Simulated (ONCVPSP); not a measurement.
# Pseudopotential generation for molybdenum: ONCV, PBE

Do these settings give a usable potential? It is generated, then checked for transferability, scattering, ghosts and hardness.

Method: ONCVPSP 4.0.1.1 (patched build), PBE, scalar-relativistic.

**1. The atom and the settings**

Typed settings, in words:

```json
{
 "element": "molybdenum (Mo, Z = 42)",
 "type": "optimised norm-conserving Vanderbilt (ONCV)",
 "frozen core": "[Ar] 3d10 4s2",
 "valence charge": "12",
 "reference configuration": "4p6 4d4 5s2",
 "partial waves": "5s: rc 2.20 bohr, ncon 3, nbas 7, qcut 3.6 1/bohr, 2 projectors, debl 2.1 Ha; 4p: rc 1.90 bohr, ncon 4, nbas 8, qcut 6.9 1/bohr, 2 projectors, debl 0.4 Ha; 4d: rc 2.35 bohr, ncon 4, nbas 8, qcut 6.6 1/bohr, 1 projector",
 "local potential": "polynomial inside 1.35 bohr (lpopt 1, dvloc0 0 Ha)",
 "core correction": "Teter function fitted to the true core (icmod 2), fcfact 0.15"
}
```

The nodes and maxima of the atom's own shells, from an earlier all-electron run, set the scale for the radii.

All-electron outer shells of the reference configuration (PBE, scalar-relativistic, ld1.x):

```
shell  level (eV)  outermost node (bohr)  outermost maximum (bohr)
   4s      -67.10                   0.51                      0.99
   4p      -41.09                   0.52                      1.06
   4d       -5.65                   0.53                      1.35
   5s       -4.88                   1.33                      2.86
   5p       -1.43                   1.52                      3.81
```

**2. Generation**

Input file Mo.dat:

```
# ATOM AND REFERENCE CONFIGURATION
# atsym  z   nc   nv     iexc    psfile
  Mo 42.00    7    3        4      upf
#
#   n    l    f
    1    0    2.00
    2    0    2.00
    2    1    6.00
    3    0    2.00
    3    1    6.00
    3    2   10.00
    4    0    2.00
    4    1    6.00
    4    2    4.00
    5    0    2.00
#
# PSEUDOPOTENTIAL AND OPTIMIZATION
# lmax
    2
#
#   l,   rc,      ep,       ncon, nbas, qcut
    0    2.20    0.00    3    7    3.60
    1    1.90    0.00    4    8    6.90
    2    2.35    0.00    4    8    6.60
#
# LOCAL POTENTIAL
# lloc, lpopt,  rc(5),   dvloc0
    4    1    1.35    0.00
#
# VANDERBILT-KLEINMAN-BYLANDER PROJECTORs
# l, nproj, debl
    0    2    2.10
    1    2    0.40
    2    1    1.90
#
# MODEL CORE CHARGE
# icmod, fcfact, rcfact
    2    0.15    0.60
#
# LOG DERIVATIVE ANALYSIS
# epsh1, epsh2, depsh
   -3.00    5.00    0.02
#
# OUTPUT GRID
# rlmax, drl
    6.00    0.01
#
# TEST CONFIGURATIONS
# ncnf
    4
# nvcnf
#   n    l    f
    3
    4    1    6.00
    4    2    5.00
    5    0    1.00
#
    3
    4    1    6.00
    4    2    5.00
    5    0    0.00
#
    3
    4    1    6.00
    4    2    4.00
    5    0    0.00
#
    3
    4    1    6.00
    4    2    2.00
    5    0    0.00
#
```

Run with:

```sh
$ oncvpsp.x < Mo.dat > Mo.out
```

The output, Mo.out (without the consistency checks and plot data):

```text
ONCVPSP  (Optimized Norm-Conservinng Vanderbilt PSeudopotential)
scalar-relativistic version 4.0.1.1, modified

#   n    l    f        energy (Ha)
    1    0    2.00    -7.2857364E+02
    2    0    2.00    -1.0299535E+02
    2    1    6.00    -9.2085320E+01
    3    0    2.00    -1.7621120E+01
    3    1    6.00    -1.4045852E+01
    3    2   10.00    -8.2303017E+00
    4    0    2.00    -2.4658887E+00
    4    1    6.00    -1.5101201E+00
    4    2    4.00    -2.0772146E-01
    5    0    2.00    -1.7928551E-01

Reference configufation results
  iterations    24
  all-electron total energy (Ha)   -4.04861205D+03

Begin loop to  construct optimized pseudo wave functions
and semi-local pseudopoentials for all angular momenta

   Wellstate for l =  0  n =  7
     eigenvalue =   1.9207
     asymptotic potential =   2.4207
     half-point radius =  4.5705

Calculating optimized projector #   1

 for l=   0

    Fraction of norm inside rc  0.142325
    Optimizing pswf for qcut=   3.60 a_B^-1,  ecut=   6.48 Ha
    Residual kinetic energy error=  3.01D-04 Ha

    Energy error per electron        Cutoff
         Ha          eV             Ha
         0.01000     0.27211        1.53
         0.00100     0.02721        4.72
         0.00010     0.00272       16.41
         0.00001     0.00027       37.67

Calculating optimized projector #   2

 for l=   0

    Fraction of norm inside rc  0.135408
    Optimizing pswf for qcut=   3.60 a_B^-1,  ecut=   6.48 Ha
    Residual kinetic energy error=  1.01D-04 Ha

    Energy error per electron        Cutoff
         Ha          eV             Ha
         0.01000     0.27211        4.55
         0.00100     0.02721        5.33
         0.00010     0.00272        6.17
         0.00001     0.00027       24.57

WARNING wellstate: negative energy specified for n= 5 l=  1
WARNING scattering state with energy  0.25000000
WARNING will be used for the first projector

   Wellstate for l =  1  n =  5
     eigenvalue =   0.2500
     asymptotic potential =   0.7500
     half-point radius =  3.5133

Calculating optimized projector #   1

 for l=   1

    Fraction of norm inside rc  0.920632
    Optimizing pswf for qcut=   6.89 a_B^-1,  ecut=  23.73 Ha
    Residual kinetic energy error=  2.39D-07 Ha

    Energy error per electron        Cutoff
         Ha          eV             Ha
         0.01000     0.27211        9.66
         0.00100     0.02721       12.51
         0.00010     0.00272       14.71
         0.00001     0.00027       16.48

Calculating optimized projector #   2

 for l=   1

    Fraction of norm inside rc  0.108886
    Optimizing pswf for qcut=   6.89 a_B^-1,  ecut=  23.73 Ha
    Residual kinetic energy error=  2.14D-06 Ha

    Energy error per electron        Cutoff
         Ha          eV             Ha
         0.01000     0.27211        8.36
         0.00100     0.02721       11.12
         0.00010     0.00272       13.54
         0.00001     0.00027       19.82

Calculating optimized projector #   1

 for l=   2

    Fraction of norm inside rc  0.767979
    Optimizing pswf for qcut=   6.60 a_B^-1,  ecut=  21.79 Ha
    Residual kinetic energy error=  5.60D-07 Ha

    Energy error per electron        Cutoff
         Ha          eV             Ha
         0.01000     0.27211       11.79
         0.00100     0.02721       15.06
         0.00010     0.00272       17.55
         0.00001     0.00027       19.41

Construct Vanderbilt / Kleinmman-Bylander projectors

B matrix Hermiticity error, ll=   0
   1   2   -8.6709E-05

  Orthonormal projector coefficients  4.2188E+00  2.9652E+00

B matrix Hermiticity error, ll=   1
   1   2    1.9086E-04

  Orthonormal projector coefficients  3.0326E+00  5.3854E-01

Model core correction analysis
  based on d2Exc/dn_idn_j

d2excae - all-electron derivatives

   -2.910509D-02   -1.832016D-02   -2.500918D-03
   -1.832026D-02   -1.921040D-02   -1.007009D-02
   -2.500505D-03   -1.006795D-02   -2.560738D-02

d2excps - pseudofunction derivatives with no core correction

   -3.760082D-02   -2.113733D-02   -2.542586D-03
   -2.113768D-02   -2.152933D-02   -1.073889D-02
   -2.542181D-03   -1.073670D-02   -2.570021D-02

rms 2nd derivative error    3.237554E-03

amplitude prefactor, scale prefactor
    0.9236    1.9893

d2excps - pseudofunction derivatives with core correction

   -3.088406D-02   -1.857306D-02   -2.443573D-03
   -1.857309D-02   -2.000816D-02   -1.061295D-02
   -2.443184D-03   -1.061077D-02   -2.561368D-02

rms 2nd derivative error    7.090690E-04

Pseudoatom total energy  -46.883544

Diagnostic tests using Vanderbilt-Kleinman-Bylander pseudopotentials
  1 or more projectors used as specified by nproj input data

   l    rcore       rmatch      e in        delta e   norm test  slope test

   0   2.2101697   2.2772752  -0.1792855  -0.0000271   0.9999100   1.0002441
run_diag: lschvkbbe ERROR   2   1   0  60  1.92071449E+00  1.67864304E+00
   0   2.2101697   2.2772752   1.9207145  -0.2420714   0.1396496   0.2522448

   1   1.9031635   1.9609476  -1.5101201  -0.0000000   1.0001142   1.0001170
   1   1.9031635   1.9609476   0.2500000   0.0000136   1.0002098   1.0002098

   2   2.3604967   2.4321665  -0.2077215  -0.0000007   0.9999989   1.0000038

 Testing for bound ghosts
   n   l    E NL Schr. Eq   E Basis Diag.   E Cutoff

       0                       -1.911862     53.04  WARNING - GHOST(-)
   1   0       -0.179313       -0.166468     53.04

   2   1       -1.510120       -1.510118     83.99

       2                       -2.222261     46.39  WARNING - GHOST(-)
   3   2       -0.207722       -0.207247     46.39

 Testing for highly-localized positive-energy ghosts
       l    <radius>/rc     E Basis Diag.   E Cutoff

Test configuration 0

   n   l     f        eae           eps        diff
   1   0  2.0000 -728.57363640
   2   0  2.0000 -102.99535090
   2   1  6.0000  -92.08531984
   3   0  2.0000  -17.62112040
   3   1  6.0000  -14.04585217
   3   2 10.0000   -8.23030168
   4   0  2.0000   -2.46588869
   4   1  6.0000   -1.51012007   -1.51012011   -4.26D-08
   4   2  4.0000   -0.20772146   -0.20772216   -6.96D-07
   5   0  2.0000   -0.17928551   -0.17931263   -2.71D-05

    Total energies and differences
      AE_ref= -4.04861205D+03  AE_tst= -4.04861205D+03  dif=  0.00D+00
      PS_ref= -4.68835438D+01  PS_tst= -4.68835438D+01  dif=  4.26D-14
      PSP excitation error= -4.26D-14

Test configuration 1

   n   l     f        eae           eps        diff
   1   0  2.0000 -728.47039780
   2   0  2.0000 -102.88456092
   2   1  6.0000  -91.97505839
   3   0  2.0000  -17.51227143
   3   1  6.0000  -13.93697492
   3   2 10.0000   -8.12082945
   4   0  2.0000   -2.36471407
   4   1  6.0000   -1.41432009   -1.41044002    3.88D-03
   4   2  5.0000   -0.13792070   -0.13718530    7.35D-04
   5   0  1.0000   -0.15018184   -0.15114363   -9.62D-04

    Total energies and differences
      AE_ref= -4.04861205D+03  AE_tst= -4.04861934D+03  dif= -7.29D-03
      PS_ref= -4.68835438D+01  PS_tst= -4.68897436D+01  dif= -6.20D-03
      PSP excitation error= -1.09D-03

Test configuration 2

   n   l     f        eae           eps        diff
   1   0  2.0000 -728.71926635
   2   0  2.0000 -103.12951684
   2   1  6.0000  -92.22026278
   3   0  2.0000  -17.75824307
   3   1  6.0000  -14.18292710
   3   2 10.0000   -8.36647840
   4   0  2.0000   -2.61340332
   4   1  6.0000   -1.66434364   -1.65807632    6.27D-03
   4   2  5.0000   -0.38270971   -0.38178540    9.24D-04

    Total energies and differences
      AE_ref= -4.04861205D+03  AE_tst= -4.04836612D+03  dif=  2.46D-01
      PS_ref= -4.68835438D+01  PS_tst= -4.66349575D+01  dif=  2.49D-01
      PSP excitation error= -2.66D-03

Test configuration 3

   n   l     f        eae           eps        diff
   1   0  2.0000 -729.15509199
   2   0  2.0000 -103.56975447
   2   1  6.0000  -92.66017218
   3   0  2.0000  -18.19629598
   3   1  6.0000  -14.62097519
   3   2 10.0000   -8.80496008
   4   0  2.0000   -3.04115194
   4   1  6.0000   -2.08554804   -2.07884820    6.70D-03
   4   2  4.0000   -0.76537044   -0.76331358    2.06D-03

    Total energies and differences
      AE_ref= -4.04861205D+03  AE_tst= -4.04779792D+03  dif=  8.14D-01
      PS_ref= -4.68835438D+01  PS_tst= -4.60682549D+01  dif=  8.15D-01
      PSP excitation error= -1.16D-03

Test configuration 4

psatom: WARNING lschvkbb convergence error n,l,iter=   1   0  49
ea(ii),et,emin,emax -1.207198E+00 -1.240890E+00 -1.240890E+00 -1.240890E+00
run_config: WARNING for fully non-local PS atom, stg. 1
 WARNING no output for configuration 5
```

It took 4.8 s on 1 thread of Neoverse-N1, shared host.

The projector energies used in the p channel were -1.510, 0.250 Ha; the program set a typed value aside.

All-electron and pseudo partial waves u(r) = r·R(r), from the program's wave files:

```
r (bohr)    4p AE   4p PS
   0.118   0.2365  0.0328
   0.235  -0.3905  0.1251
   0.353  -0.5094  0.2647
   0.470  -0.1942  0.4298
   0.588   0.2351  0.6005
   0.705   0.5987  0.7530
   0.822   0.8466  0.8722
   0.940   0.9824  0.9488
   1.058   1.0254  0.9784
   1.175   1.0037  0.9651
   1.292   0.9416  0.9173
   1.410   0.8568  0.8447
   1.528   0.7626  0.7581
   1.645   0.6687  0.6675
   1.763   0.5785  0.5783
   1.880   0.4964  0.4964
   1.998   0.4223  0.4222
   2.115   0.3576  0.3576
   2.232   0.3015  0.3014
   2.350   0.2528  0.2528
   2.468   0.2113  0.2113
   2.585   0.1765  0.1764
   2.702   0.1470  0.1470
   2.820   0.1221  0.1221
   2.938   0.1012  0.1012
   3.055   0.0839  0.0839
```

Densities times 4π (e/bohr³); a dash where the program caps the true core:

```
r (bohr)  pseudo valence  true core  model core
   0.118          0.4815          –       7.455
   0.353           3.532          –       6.561
   0.588           6.977          –       5.066
   0.822           8.207      8.844       3.416
   1.058           6.903      2.704       1.975
   1.292           4.573      1.053      0.9707
   1.528           2.587     0.3881       0.388
   1.763           1.389     0.1353      0.1205
   1.998          0.7778    0.04548     0.02585
   2.232          0.4787    0.01505    0.002801
   2.468          0.3166   0.004883   5.991e-06
   2.702           0.221   0.001592   0.0001503
   2.938          0.1585  0.0005133    9.82e-05
```

**3. The configuration tests of the same run**

1 test gave no usable energy difference (4p6 4d2 5s0).

The tests as a table, with energies relative to 4p6 4d4 5s2.

| valence configuration | charge | ΔE all-electron (eV) | error AE − PS (meV) |
| --- | --- | --- | --- |
| 4p6 4d5 5s1 | 0 | -0.198 | -30 |
| 4p6 4d5 5s0 | +1 | 6.692 | -72 |
| 4p6 4d4 5s0 | +2 | 22.154 | -32 |

**4. Does it scatter like the atom?**

Taken from the files of the generation run. The phase is arctan(r·R′/R) of the radial function R, unwrapped, with energies in Ha. A pole is an energy at which the radial function vanishes at the test radius. The pseudo phase is shifted by a multiple of π to meet the all-electron one at the reference energy. Levels narrower than the energy grid can be missing from the poles. The last column is the largest difference on the grid between −0.5 and +0.5 Ha.

```tsv
channel	radius (bohr)	reference (Ha)	poles AE	poles PS	window around the reference with phases within 0.05 rad (Ha)	largest difference near zero (rad)
s	2.24	-0.18	-2.39, 2.48	-1.86, 2.48	-1.6 to 4.4	0.001
p	1.93	-1.51	-1.12	-1.12	the whole range	0.000
d	2.39	-0.21	0.15, 3.84	-2.20, 0.15	-2.0 to 1.0	0.003
```

Phases (rad) along the scan:

```
E (Ha)    d AE    d PS    p AE    p PS
 -2.98   1.358   4.487   1.169   1.169
 -2.54   1.335   4.442   1.021   1.021
 -2.10   1.301   1.376   0.489   0.489
 -1.66   1.249   1.270  -1.067  -1.067
 -1.22   1.150   1.164  -1.523  -1.523
 -0.78   0.860   0.874  -1.681  -1.681
 -0.34  -0.755  -0.753  -1.790  -1.790
  0.10  -1.538  -1.536  -1.907  -1.907
  0.54  -1.772  -1.765  -2.082  -2.082
  0.98  -2.055  -2.019  -2.432  -2.432
  1.42  -2.964  -2.694  -3.188  -3.189
  1.86  -4.130  -3.896  -3.933  -3.936
  2.30  -4.445  -4.328  -4.270  -4.272
  2.74  -4.569  -4.484  -4.429  -4.431
  3.18  -4.640  -4.564  -4.520  -4.523
  3.62  -4.690  -4.614  -4.580  -4.583
  4.06  -4.734  -4.649  -4.624  -4.627
  4.50  -4.778  -4.676  -4.658  -4.663
  4.94  -4.832  -4.698  -4.688  -4.693
```

**5. Plane-wave cutoff and ghosts**

From the same output: the cutoffs (Ha) at which the residual kinetic energy of the hardest occupied pseudo-wave falls to 1 and 0.1 mHa per electron are 15 Ha and 18 Ha.

The program's own ghost test: GHOST(-) flagged for s at -52.0 eV, d at -60.5 eV; no localised positive-energy state flagged.

Cutoff (Ha) at which the first wave of each channel reaches a given error (Ha per electron):

```
  error     s     p     d
1.0e-02   1.5   9.7  11.8
3.2e-03   2.3  11.1  13.5
1.0e-03   4.7  12.5  15.1
3.2e-04   6.6  13.6  16.3
1.0e-04  16.4  14.7  17.5
3.2e-05  28.6  15.7  18.5
1.0e-05  37.7  16.5  19.4
```

**6. What came out**

| quantity | value |
| --- | --- |
| cutoffs for 1 and 0.1 mHa per electron, occupied waves | 15 Ha and 18 Ha |
| bound ghosts | s at -52.02 eV, d at -60.47 eV |
| GHOST(+) flags | none at low energy |
| largest test error (AE − PS) | -72 meV, for 4p6 4d5 5s0 (1 test unsolved) |
| largest phase difference near zero energy, channels read | 0.003 rad |
| rms error of d²Exc/dn², without and with the model core | 3.24 and 0.71 mHa |
| projector energies reset by the program | p: -1.510, 0.250 Ha |

What this shows: It has a bound ghost (s, d), a state that the atom doesn't have, and that rules the file out. By total energies transferability is fair where solved: the largest error is 72 meV on 6.7 eV, for 4p6 4d5 5s0. Of the tests 1 gave no usable energy difference, which is a warning in itself. It counts as soft on the atom at that tolerance, with 15 Ha needed at the looser tolerance. At the looser tolerance the 4d wave is the slowest; 4p needs 13 Ha. Near zero energy the phases of the channels with partial waves agree within 0.003 rad. All of this concerns the isolated atom, not yet a solid.
